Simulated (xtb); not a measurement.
# C2H7SeSi− (SMILES [SiH3]CC[Se-]): GFN2-xTB (ALPB methanol, surface grid normal)

We compute a structure relaxation of C2H7SeSi−. 

The results are computed with xtb 6.7.1 later snapshot.

2 further runs of the same task are left out: 2 set aside as unsound or not needed.

### Step 1. The molecule

C2H7SeSi−: 11 atoms, total charge -1, spin state singlet. SMILES: `[SiH3]CC[Se-]`. Geometry: optimised at GFN2-xTB. This is one conformer, not always the lowest. The run starts from this shape.

Bond lengths: Si1–C2 1.885 Å, C2–C3 1.515 Å, C3–Se4 1.963 Å, Si1–H5 1.468 Å, Si1–H6 1.471 Å, Si1–H7 1.468 Å, C2–H8 1.094 Å, C2–H9 1.094 Å, C3–H10 1.092 Å, C3–H11 1.092 Å. Some angles: Si1–C2–C3 112.5°, C2–C3–Se4 112.3°, Si1–C2–H8 110.4°, Si1–C2–H9 110.4°, C3–C2–H8 108.6°, C3–C2–H9 108.6°, C2–Si1–H5 112.2°, C2–Si1–H6 110.9°, C2–Si1–H7 112.2°, C2–C3–H10 111.2°.

### Step 2. A geometry optimisation at GFN2-xTB (ALPB methanol, surface grid normal)

xtb.inp

```
$gbsa
   gbsagrid=normal
$end
```

start.xyz

```xyz
11

Si     0.07516400     1.53437500     0.10381000
C     -0.60253300    -0.22333700     0.18183400
C      0.41844600    -1.25799700    -0.24535100
Se    -0.29261600    -3.08511600    -0.15900300
H      0.48980000     1.91044100    -1.25373600
H     -0.94251700     2.50897500     0.52741500
H      1.23825500     1.72084200     0.98051300
H     -0.93471200    -0.45872200     1.19688000
H     -1.48564100    -0.31984800    -0.45602200
H      0.73776800    -1.09527600    -1.27676100
H      1.29859600    -1.23434700     0.40042100
```

Run with:

```console
xtb start.xyz --input xtb.inp --alpb methanol --opt --chrg -1 --parallel 1 > xtb.out 2> xtb.err
```

Output:

```text
* xtb version 6.7.1
   ID    Z sym.   atoms
    1   14 Si     1
    2    6 C      2, 3
    3   34 Se     4
    4    1 H      5-11

           -------------------------------------------------
          |                Calculation Setup                |
           -------------------------------------------------

          program call               : xtb start.xyz --input xtb.inp --alpb methanol --opt --chrg -1 --parallel 1
          coordinate file            : start.xyz
          omp threads                :                     1

           -------------------------------------------------
          |                 G F N 2 - x T B                 |
           -------------------------------------------------

      * Hamiltonian:
        H0-scaling (s, p, d)           1.850000    2.230000    2.230000
        zeta-weighting                 0.500000
      * Dispersion:
        s8                             2.700000
        a1                             0.520000
        a2                             5.000000
        s9                             5.000000
      * Repulsion:
        kExp                           1.500000    1.000000
        rExp                           1.000000
      * Coulomb:
        alpha                          2.000000
        third order                    shell-resolved
        anisotropic                    true
        a3                             3.000000
        a5                             4.000000
        cn-shift                       1.200000
        cn-exp                         4.000000
        max-rad                        5.000000

      * Solvation model:               ALPB
        Solvent                        methanol
        Parameter file                 internal GFN2-xTB/ALPB
        Dielectric constant                3.2700E+01
        Reference state                gsolv [1 M gas/solution]
        Free energy shift                  3.9449E-03 Eh       2.4755E+00 kcal/mol
        Temperature                        2.9815E+02 K
        Density                            7.9200E-01 kg/L
        Solvent mass                       3.2040E+01 g/mol
        Interaction kernel             P16
        Born radius scaling (c1)           1.6600E+00
        Born radii integrator          GBOBC
        Born offset                        0.0000E+00 a0       0.0000E+00 AA
        H-bond correction              true
        Ion screening                  false
        Surface tension                    1.0000E-05 Eh       1.5569E+01 dyn/cm
        Grid points                               230 per atom

          ...................................................
          :                      SETUP                      :
          :.................................................:
          :  # basis functions                  35          :
          :  # atomic orbitals                  33          :
          :  # shells                           17          :
          :  # electrons                        26          :
          :  max. iterations                   250          :
          :  Hamiltonian                  GFN2-xTB          :
          :  restarted?                      false          :
          :  GBSA solvation                   true          :
          :  PC potential                    false          :
          :  electronic temp.          300.0000000     K    :
          :  accuracy                    1.0000000          :
          :  -> integral cutoff          0.2500000E+02      :
          :  -> integral neglect         0.1000000E-07      :
          :  -> SCF convergence          0.1000000E-05 Eh   :
          :  -> wf. convergence          0.1000000E-03 e    :
          :  Broyden damping             0.4000000          :
          :  net charge                         -1          :
          :  unpaired electrons                  0          :
          ...................................................

 iter      E             dE          RMSdq      gap      omega  full diag
   1    -13.0264211 -0.130264E+02  0.683E+00    5.13       0.0  T
   2    -13.2116672 -0.185246E+00  0.527E+00    4.38       1.0  T
   3    -13.2163681 -0.470083E-02  0.306E+00    4.41       1.0  T
[... 9 lines of this table left out ...]
  13    -13.2176739 -0.554234E-09  0.196E-04    4.75     153.8  T

   *** convergence criteria satisfied after 13 iterations ***

         #    Occupation            Energy/Eh            Energy/eV
      -------------------------------------------------------------
         1        2.0000           -0.7269368             -19.7810
       ...           ...                  ...                  ...
         7        2.0000           -0.4609454             -12.5430
         8        2.0000           -0.4479634             -12.1897
         9        2.0000           -0.4331051             -11.7854
[... 8 lines of this table left out ...]
        18                         -0.0863762              -2.3504
       ...                                ...                  ...
        33                          0.7000503              19.0493
      -------------------------------------------------------------
                  HL-Gap            0.1745660 Eh            4.7502 eV
             Fermi-level           -0.2852149 Eh           -7.7611 eV

[... 12 lines left out ...]
         :: total energy             -13.092830775886 Eh    ::
[... 38 lines left out ...]
          :   energy convergence         0.5000000E-05 Eh   :
          :   grad. convergence          0.1000000E-02 Eh/α :
[... 26 lines left out ...]
 * total energy  :   -13.0928308 Eh     change       -0.3787548E-10 Eh
[... 16 lines left out ...]
 * total energy  :   -13.0937008 Eh     change       -0.8700381E-03 Eh
[... 16 lines left out ...]
 * total energy  :   -13.0939240 Eh     change       -0.2232105E-03 Eh
[... 16 lines left out ...]
 * total energy  :   -13.0939708 Eh     change       -0.4678384E-04 Eh
[... 17 lines left out ...]
 * total energy  :   -13.0939730 Eh     change       -0.2240993E-05 Eh
[... 4 lines left out ...]
   *** GEOMETRY OPTIMIZATION CONVERGED AFTER 5 ITERATIONS ***
[... 2 lines left out ...]
 total energy gain   :        -0.0011423 Eh       -0.7168 kcal/mol
[... 15 lines left out ...]
 final structure:
[... 37 lines left out ...]
          |                Final Singlepoint                |
[... 18 lines left out ...]
          :  -> SCF convergence          0.1000000E-05 Eh   :
          :  -> wf. convergence          0.1000000E-03 e    :
[... 10 lines left out ...]
   *** convergence criteria satisfied after 3 iterations ***
[... 16 lines left out ...]
 SCC (total)                   0 d,  0 h,  0 min,  0.006 sec
 SCC setup                      ...        0 min,  0.000 sec (  3.776%)
 Dispersion                     ...        0 min,  0.000 sec (  0.634%)
 classical contributions        ...        0 min,  0.000 sec (  0.188%)
 integral evaluation            ...        0 min,  0.001 sec ( 18.965%)
 iterations                     ...        0 min,  0.002 sec ( 32.161%)
 molecular gradient             ...        0 min,  0.002 sec ( 41.647%)
 printout                       ...        0 min,  0.000 sec (  2.309%)

         :::::::::::::::::::::::::::::::::::::::::::::::::::::
         ::                     SUMMARY                     ::
         :::::::::::::::::::::::::::::::::::::::::::::::::::::
         :: total energy             -13.093973049437 Eh    ::
         :: w/o Gsasa/hb/shift       -13.082535808371 Eh    ::
         :: gradient norm              0.000451572588 Eh/a0 ::
         :: HOMO-LUMO gap              4.596006300083 eV    ::
         ::.................................................::
         :: SCC energy               -13.220141915008 Eh    ::
         :: -> isotropic ES            0.148114380863 Eh    ::
         :: -> anisotropic ES         -0.003373373681 Eh    ::
         :: -> anisotropic XC          0.005392932745 Eh    ::
         :: -> dispersion             -0.007171095946 Eh    ::
         :: -> Gsolv                  -0.112968187781 Eh    ::
         ::    -> Gelec               -0.101530946715 Eh    ::
         ::    -> Gsasa               -0.007713377258 Eh    ::
         ::    -> Ghb                 -0.007668783624 Eh    ::
         ::    -> Gshift               0.003944919816 Eh    ::
         :: repulsion energy           0.126168865572 Eh    ::
         :: add. restraining           0.000000000000 Eh    ::
         :: total charge              -1.000000000000 e     ::
         :::::::::::::::::::::::::::::::::::::::::::::::::::::

           -------------------------------------------------
          |                Property Printout                |
           -------------------------------------------------

    * Orbital Energies and Occupations

         #    Occupation            Energy/Eh            Energy/eV
      -------------------------------------------------------------
         1        2.0000           -0.7292374             -19.8436
         2        2.0000           -0.6889314             -18.7468
         3        2.0000           -0.5973097             -16.2536
[... 20 lines of this table left out ...]
        24                          0.1751151               4.7651
       ...                                ...                  ...
        33                          0.6944650              18.8974
      -------------------------------------------------------------
                  HL-Gap            0.1689001 Eh            4.5960 eV
             Fermi-level           -0.2895484 Eh           -7.8790 eV

     #   Z          covCN         q      C6AA      α(0)
     1  14          3.657     0.453    98.611    19.035
     2   6          3.718    -0.127    23.066     6.860
     3   6          3.811     0.138    18.352     6.098
[... 7 lines of this table left out ...]
    11   1          0.925     0.012     2.858     2.644

 Mol. C6AA /au·bohr⁶  :       2373.364935
 Mol. C8AA /au·bohr⁸  :     100640.674860
 Mol. α(0) /au        :         81.954264

Wiberg/Mayer (AO) data.
largest (>0.10) Wiberg bond orders for each atom

 ---------------------------------------------------------------------------
     #   Z sym  total        # sym  WBO       # sym  WBO       # sym  WBO
 ---------------------------------------------------------------------------
     1  14      3.566 --     5      0.904     7      0.904     6      0.901
                             2      0.845
     2   6      3.973 --     3      1.058     9      0.986     8      0.986
                             1      0.845
     3   6      3.945 --     2      1.058    11      0.979    10      0.979
                             4      0.937
     4  34      1.030 --     3      0.937
     5   1      0.993 --     1      0.904
     6   1      0.992 --     1      0.901
[... 4 lines of this table left out ...]
    11   1      1.000 --     3      0.979
 ---------------------------------------------------------------------------

Topologies differ in total number of bonds
Writing topology from bond orders to xtbtopo.mol

molecular dipole:
                 x           y           z       tot (Debye)
 q only:        0.784       7.528       0.346
   full:        0.767       7.025       0.308      17.978
molecular quadrupole (traceless):
                xx          xy          yy          xz          yz          zz
 q only:       20.866      -5.662     -41.908      -0.358      -3.192      21.042
  q+dip:       24.159      -7.373     -49.221      -0.230      -3.552      25.062
   full:       23.207      -6.521     -46.728      -0.374      -3.503      23.522

           -------------------------------------------------
          |                Geometry Summary                 |
           -------------------------------------------------

      molecular mass/u    :      138.1219443
   center of mass at/Å    :       -0.1349162      -1.5689854      -0.0810873
  moments of inertia/u·Å² :        0.2243786E+02   0.5381151E+03   0.5484955E+03
rotational constants/cm⁻¹ :        0.7513029E+00   0.3132719E-01   0.3073431E-01

 * 9 selected distances

     #   Z          #   Z                                           value/Å
     1  14          2   6                                         1.8953532 (max)
     2   6          3   6                                         1.4982761
     1  14          5   1                                         1.4655154
     1  14          6   1                                         1.4659753
     1  14          7   1                                         1.4655951
     2   6          8   1                                         1.0920566
     2   6          9   1                                         1.0921223
     3   6         10   1                                         1.0894265
     3   6         11   1                                         1.0893653 (min)

 * 4 distinct bonds (by element types)

   Z      Z             #   av. dist./Å        max./Å        min./Å
   1 H    6 C           4     1.0907427     1.0921223     1.0893653
   6 C    6 C           1     1.4982761     1.4982761     1.4982761
   1 H   14 Si          3     1.4656953     1.4659753     1.4655154
   6 C   14 Si          1     1.8953532     1.8953532     1.8953532

optimized geometry written to: xtbopt.xyz

           -------------------------------------------------
          | TOTAL ENERGY              -13.093973049437 Eh   |
          | GRADIENT NORM               0.000451572588 Eh/α |
          | HOMO-LUMO GAP               4.596006300083 eV   |
           -------------------------------------------------

------------------------------------------------------------------------
------------------------------------------------------------------------
 total:
 * wall-time:     0 d,  0 h,  0 min,  0.062 sec
 *  cpu-time:     0 d,  0 h,  0 min,  0.062 sec
 * ratio c/w:     1.000 speedup
 SCF:
 * wall-time:     0 d,  0 h,  0 min,  0.010 sec
 *  cpu-time:     0 d,  0 h,  0 min,  0.010 sec
 * ratio c/w:     1.000 speedup
 ANC optimizer:
 * wall-time:     0 d,  0 h,  0 min,  0.042 sec
 *  cpu-time:     0 d,  0 h,  0 min,  0.042 sec
 * ratio c/w:     0.999 speedup
```

Standard error:

```text
normal termination of xtb
```

It also wrote xtbopt.xyz:

```text
11
 energy: -13.093973049437 gnorm: 0.000451572588 xtb: 6.7.1
Si           0.09337773197567        1.54844077394806        0.09954661435352
C           -0.61563361626448       -0.20723771185361        0.18474652519664
C            0.40903000978633       -1.21477266500402       -0.23924483846724
Se          -0.24233193402606       -3.11723762099048       -0.17056481980546
H            0.49393941287266        1.87506215333266       -1.27180452470664
H           -0.95337309776273        2.47891195291955        0.53269684488959
H            1.25205300510737        1.67704509003900        0.98774770666183
H           -0.94576553002323       -0.43382601334134        1.20074756544512
H           -1.49555620479227       -0.29566126366969       -0.45607204687485
H            0.71915455454986       -1.08872431687649       -1.27596300653528
H            1.28511566857688       -1.22201037850364        0.40816397984278
```

Wall time 0.079 s (1 thread of Arm Neoverse N1, shared host).

Steps, from the record of the run:

| step | energy from the first frame kept (eV) |
| --- | --- |
| 0 | 0.0000 |
| 1 | -0.0237 |
| 2 | -0.0297 |
| 3 | -0.0310 |
| 4 | -0.0311 |

After the run. Bond lengths: Si1–C2 1.895 Å, C2–C3 1.498 Å, C3–Se4 2.012 Å, Si1–H5 1.466 Å, Si1–H6 1.466 Å, Si1–H7 1.466 Å, C2–H8 1.092 Å, C2–H9 1.092 Å, C3–H10 1.089 Å, C3–H11 1.089 Å. Some angles: Si1–C2–C3 110.8°, C2–C3–Se4 113.9°, Si1–C2–H8 110.3°, Si1–C2–H9 110.5°, C3–C2–H8 109.3°, C3–C2–H9 109.3°, C2–Si1–H5 110.5°, C2–Si1–H6 107.9°, C2–Si1–H7 110.5°, C2–C3–H10 112.7°.

### Step 3. Results

Level: GFN2-xTB (ALPB methanol, surface grid normal).

| quantity | value |
| --- | --- |
| total energy at the end | -13.09397 Eh |
| HOMO energy | -10.18 eV |
| LUMO energy | -5.58 eV |
| HOMO–LUMO gap | 4.60 eV |
| dispersion energy | -18.83 kJ/mol |
| solvent term in the energy | -296.6 kJ/mol |
| mean polarisability (D4 model) | 82.0 bohr³ |

**Reading.** At the final geometry: Bond lengths: Si1–C2 1.895 Å, C2–C3 1.498 Å, C3–Se4 2.012 Å, Si1–H5 1.466 Å, Si1–H6 1.466 Å, Si1–H7 1.466 Å, C2–H8 1.092 Å, C2–H9 1.092 Å, C3–H10 1.089 Å, C3–H11 1.089 Å. Some angles: Si1–C2–C3 110.8°, C2–C3–Se4 113.9°, Si1–C2–H8 110.3°, Si1–C2–H9 110.5°, C3–C2–H8 109.3°, C3–C2–H9 109.3°, C2–Si1–H5 110.5°, C2–Si1–H6 107.9°, C2–Si1–H7 110.5°, C2–C3–H10 112.7°. The optimisation took 5 steps and changed the energy by -0.031 eV. Mulliken charges run from -1.27 on Se4 to +0.45 on Si1.
